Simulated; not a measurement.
Debugging a rigid scan of one bond length of H4OSSeSi, SMILES O[SiH](S)[SeH] (the DFT code, driven from Python).

The script, `scan_h4ossesi.py`:
```python
"""Stretching a bond of H4OSSeSi, the rest held rigid."""

import dft as az
import matplotlib.pyplot as plt
import numpy as np


def main() -> None:
    mol = (
        az.Crystal.molecule()
        .atom("O", [-0.4683, 1.5038, -1.2297])
        .atom("Si", [-0.0701, 0.3914, -0.0552])
        .atom("S", [2.0212, 0.0748, -0.1525])
        .atom("Se", [-1.0741, -1.5626, -0.4582])
        .atom("H", [-1.4861, 1.6754, -1.121])
        .atom("H", [-0.4325, 0.9076, 1.279])
        .atom("H", [2.0332, -0.8539, 0.9209])
        .atom("H", [-0.431, -2.1936, 0.7609])
    )

    symbols = [site.symbol for site in mol.cartesian_sites]
    start = np.array([site.position_ang for site in mol.cartesian_sites])
    axis = (start[5] - start[1]) / np.linalg.norm(start[5] - start[1])
    moving = [5]
    lengths, energies = [1.25, 1.36, 1.48, 1.62, 1.84, 2.21, 2.66, 3.25], []
    for length in lengths:
        xyz = start.copy()
        xyz[moving] += (length - np.linalg.norm(start[5] - start[1])) * axis
        point = az.Crystal.molecule()
        for symbol, place in zip(symbols, xyz):
            point = point.atom(symbol, place.tolist())
        base = (
            point.calculation()
            .basis(gaussian="def2-SVP")
            .functional("hf")
            .spin("collinear")
        )
        data = base.run(threads=1, pin="off").report()
        energies.append(data["free_energy_ev"])
        print(f"r = {length:6.3f} A  E = {energies[-1]:.5f} eV  <S^2> = {abs(data['mean_field']['state']['spin_squared']):.3f}")

    print("energy above the lowest point (eV):", [round(e - min(energies), 3) for e in energies])
    plt.figure(figsize=(4.5, 3))
    plt.plot(lengths, np.array(energies) - min(energies), "o-")
    plt.xlabel("bond length (A)")
    plt.ylabel("E - E(min) (eV)")
    plt.tight_layout()
    plt.savefig("scan.png", dpi=100)


if __name__ == "__main__":
    main()
```

Running `python scan_h4ossesi.py` prints:
```text
Traceback (most recent call last):
  File "scan_h4ossesi.py", line 52, in <module>
    main()
    ~~~~^^
  File "scan_h4ossesi.py", line 38, in main
    data = base.run(threads=1, pin="off").report()
TypeError: 'dict' object is not callable
```

Why does it end like this?

The fault: report is a dict, not a method. Mended:

```diff
--- before
+++ after
@@ -37,3 +37,3 @@
         )
-        data = base.run(threads=1, pin="off").report()
+        data = base.run(threads=1, pin="off").report
         energies.append(data["free_energy_ev"])
```

With that change:

```console
$ python scan_h4ossesi.py
r =  1.250 A  E = -86069.06437 eV  <S^2> = 0.000
r =  1.360 A  E = -86069.61550 eV  <S^2> = 0.000
r =  1.480 A  E = -86069.77022 eV  <S^2> = 0.000
r =  1.620 A  E = -86069.59933 eV  <S^2> = 0.000
r =  1.840 A  E = -86068.95791 eV  <S^2> = 0.000
r =  2.210 A  E = -86067.60997 eV  <S^2> = 0.120
r =  2.660 A  E = -86066.80459 eV  <S^2> = 0.735
r =  3.250 A  E = -86066.56181 eV  <S^2> = 0.949
energy above the lowest point (eV): [0.706, 0.155, 0.0, 0.171, 0.812, 2.16, 2.966, 3.208]
```

Reading the output:
- Total energies depend on the basis set; only differences at equal settings carry meaning.
- The rest of the molecule is held rigid at a force-field or estimated start geometry, and the basis set is modest; single-reference methods fail as a bond breaks.
- The expectation value of S² is noticeably off S(S+1) in at least one run, so that state is spin-contaminated.
- Hartree-Fock leaves correlation out, so bond, atomisation and ionisation energies come out well too low.
- Wall time of the script: 36 s on 1 thread of Arm Neoverse V2, on a shared host, peak memory 0.43 GiB.
